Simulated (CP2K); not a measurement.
# CH6AlFSi (SMILES C[SiH2][AlH][F]) at GFN1-xTB

What is the vertical ionisation energy of CH6AlFSi at GFN1-xTB? 

The results are computed with CP2K 2026.2.

2 further runs of the same task are left out: 2 set aside as unsound or not needed.

**1. The structure to begin with**

CH6AlFSi has 10 atoms, charge 0, and is taken as a singlet. SMILES: `C[SiH2][AlH][F]`. The coordinates come from a PBE0-D4/def2-TZVP relaxation. This is one conformer, not always the lowest.

Bond lengths: C1–Si2 1.882 Å, Si2–Al3 2.453 Å, Al3–F4 1.655 Å, C1–H5 1.092 Å, C1–H6 1.092 Å, C1–H7 1.092 Å, Si2–H8 1.493 Å, Si2–H9 1.493 Å, Al3–H10 1.586 Å. Some angles: C1–Si2–Al3 113.1°, Si2–Al3–F4 117.3°, C1–Si2–H8 109.7°, C1–Si2–H9 109.6°, Al3–Si2–H8 109.0°, Al3–Si2–H9 108.9°, Si2–C1–H5 110.6°, Si2–C1–H6 111.0°, Si2–C1–H7 111.0°, Si2–Al3–H10 127.4°.

**2. A single-point energy at GFN1-xTB**

The input, job.inp:

```
&FORCE_EVAL
    METHOD QUICKSTEP
    &DFT
        &QS
            METHOD XTB
            EPS_DEFAULT 1.0E-10
            &XTB
                GFN_TYPE TBLITE
                &TBLITE
                    METHOD GFN1
                &END TBLITE
                CHECK_ATOMIC_CHARGES F
            &END XTB
        &END QS
        &POISSON
            PERIODIC NONE
            POISSON_SOLVER ANALYTIC
        &END POISSON
        &SCF
            SCF_GUESS ATOMIC
            EPS_SCF 1.0E-07
            MAX_SCF 150
            ADDED_MOS 8
            &DIAGONALIZATION
                ALGORITHM STANDARD
            &END DIAGONALIZATION
            &MIXING
                METHOD DIRECT_P_MIXING
                ALPHA 0.4
            &END MIXING
            &SMEAR ON
                METHOD FERMI_DIRAC
                ELECTRONIC_TEMPERATURE [K] 300
            &END SMEAR
        &END SCF
        # extra output
        &PRINT
            &MOMENTS
                PERIODIC F
                REFERENCE COM
                MAX_MOMENT 1
            &END MOMENTS
            &MO ON
                ENERGIES T
                OCCUPATION_NUMBERS T
                NDIGITS 6
                &EACH
                    QS_SCF 0
                &END EACH
                ADD_LAST NUMERIC
            &END MO
            &HIRSHFELD OFF
            &END HIRSHFELD
        &END PRINT
    &END DFT
    # atoms, cell and kinds
    &SUBSYS
        # vacuum box
        &CELL
            ABC 19.3 21.8 19.6
            PERIODIC NONE
        &END CELL
        &COORD
            C      0.209300     1.522100    -0.549700
            Si    -0.487300     0.185700     0.578100
            Al     0.320500    -2.061900     0.018500
            F     -0.271300    -3.324400     0.910100
            H     -0.171000     2.504900    -0.262800
            H     -0.069900     1.340800    -1.589900
            H      1.299800     1.551100    -0.495300
            H     -1.978700     0.198000     0.509600
            H     -0.129200     0.490400     1.995500
            H      1.361100    -2.457900    -1.111000
        &END COORD
        &TOPOLOGY
            &CENTER_COORDINATES
            &END CENTER_COORDINATES
        &END TOPOLOGY
    &END SUBSYS
&END FORCE_EVAL
&GLOBAL
    PROJECT job
    RUN_TYPE ENERGY
    PRINT_LEVEL MEDIUM
&END GLOBAL
```

The run is started by

```bash
$ OMP_NUM_THREADS=1 cp2k.psmp -i job.inp -o job.out
```

Output:

```text
CP2K| version string:                                       CP2K version 2026.2
[...]
 GLOBAL| Method name                                                        CP2K
[...]
 GLOBAL| Run type                                                         ENERGY
[...]
                             - Atoms:                                         10
[...]
                             - Spherical basis functions:                     38
[...]
 Number of electrons:                                                         24
[...]
  *** SCF run converged in    13 steps ***
[...]
  Fermi energy:                                                -0.26534909926346
[...]
 TB_DIPOLE| Moment [Debye]          0.35115121       3.78427106      -1.08739739
 TB_DIPOLE| Derivative [a.u.]       0.00000000       0.00000000       0.00000000
[...]
 ENERGY| Total FORCE_EVAL ( QS ) energy [hartree]            -13.689673942652416
[...]
```

Run time: 1.4 s. Hardware: 1 thread of Intel Xeon at 2.70GHz, shared host; peak memory 0.19 GiB.

**3. The doublet cation**

The input, calc.inp:

```
&FORCE_EVAL
  METHOD QUICKSTEP
  &DFT
    CHARGE 1
    MULTIPLICITY 2
    LSD T
    # Quickstep
    &QS
      METHOD XTB
      EPS_DEFAULT 1.0E-10
      &XTB
        GFN_TYPE TBLITE
        &TBLITE
          METHOD GFN1
        &END TBLITE
        CHECK_ATOMIC_CHARGES F
      &END XTB
    &END QS
    # no periodic images
    &POISSON
      PERIODIC NONE
      POISSON_SOLVER ANALYTIC
    &END POISSON
    # SCF settings
    &SCF
      SCF_GUESS ATOMIC
      EPS_SCF 1.0E-07
      MAX_SCF 150
      ADDED_MOS 8
      &DIAGONALIZATION
        ALGORITHM STANDARD
      &END DIAGONALIZATION
      &MIXING
        METHOD DIRECT_P_MIXING
        ALPHA 0.4
      &END MIXING
      &SMEAR ON
        METHOD FERMI_DIRAC
        ELECTRONIC_TEMPERATURE [K] 300
        FIXED_MAGNETIC_MOMENT 1.0
      &END SMEAR
    &END SCF
    # extra output
    &PRINT
      &MOMENTS
        PERIODIC F
        REFERENCE COM
        MAX_MOMENT 1
      &END MOMENTS
      &MO ON
        ENERGIES T
        OCCUPATION_NUMBERS T
        NDIGITS 6
        &EACH
          QS_SCF 0
        &END EACH
        ADD_LAST NUMERIC
      &END MO
      &HIRSHFELD OFF
      &END HIRSHFELD
    &END PRINT
  &END DFT
  # atoms, cell and kinds
  &SUBSYS
    &CELL
      ABC 19.3 21.8 19.6
      PERIODIC NONE
    &END CELL
    &COORD
      C      0.209300     1.522100    -0.549700
      Si    -0.487300     0.185700     0.578100
      Al     0.320500    -2.061900     0.018500
      F     -0.271300    -3.324400     0.910100
      H     -0.171000     2.504900    -0.262800
      H     -0.069900     1.340800    -1.589900
      H      1.299800     1.551100    -0.495300
      H     -1.978700     0.198000     0.509600
      H     -0.129200     0.490400     1.995500
      H      1.361100    -2.457900    -1.111000
    &END COORD
    &TOPOLOGY
      &CENTER_COORDINATES
      &END CENTER_COORDINATES
    &END TOPOLOGY
  &END SUBSYS
&END FORCE_EVAL

&GLOBAL
  PROJECT_NAME calc
  RUN_TYPE ENERGY
  PRINT_LEVEL MEDIUM
&END GLOBAL
```

The run is started by

```bash
$ OMP_NUM_THREADS=1 cp2k.psmp -i calc.inp > calc.out 2>&1
```

Output:

```text
CP2K| version string:                                       CP2K version 2026.2
[...]
 GLOBAL| Method name                                                        CP2K
[...]
 GLOBAL| Run type                                                         ENERGY
[...]
                             - Atoms:                                         10
[...]
                             - Spherical basis functions:                     38
[...]
 Number of electrons:                                                         12
[...]
  *** SCF run converged in    21 steps ***
[...]
  Fermi energy:                                                -0.53971678983584
[...]
 TB_DIPOLE| Moment [Debye]          1.09049024       4.87334129      -2.08980572
 TB_DIPOLE| Derivative [a.u.]       0.00000000       0.00000000       0.00000000
[...]
 ENERGY| Total FORCE_EVAL ( QS ) energy [hartree]            -13.195204180576182
[...]
```

Run time: 1.1 s. Hardware: 1 thread of Intel Xeon at 2.70GHz, shared host; peak memory 0.19 GiB.

**4. Summary of results**

Level: GFN1-xTB.

| quantity | value |
| --- | --- |
| singlet CH6AlFSi: total energy | -13.68967 Eh |
| singlet CH6AlFSi: dipole moment (from atomic charges alone) | 3.95 D |
| singlet CH6AlFSi: HOMO energy | -10.94 eV |
| singlet CH6AlFSi: LUMO energy | -6.32 eV |
| singlet CH6AlFSi: HOMO–LUMO gap | 4.62 eV |
| singlet CH6AlFSi: dispersion energy | -7.37 kJ/mol |
| doublet cation: total energy | -13.19520 Eh |
| doublet cation: HOMO energy (highest over α and β) | -16.39 eV |
| doublet cation: LUMO energy (lowest over α and β) | -16.00 eV |
| doublet cation: dispersion energy | -7.37 kJ/mol |
| vertical ionisation energy (to the doublet cation) | 13.455 eV |

In words: The vertical ionisation energy comes to 13.46 eV (1298 kJ/mol). No empirical shift is applied, and without it xTB methods put this difference several eV too high. The dipole (singlet CH6AlFSi) comes from point charges on the atoms alone, without atomic dipoles, so it is partial.
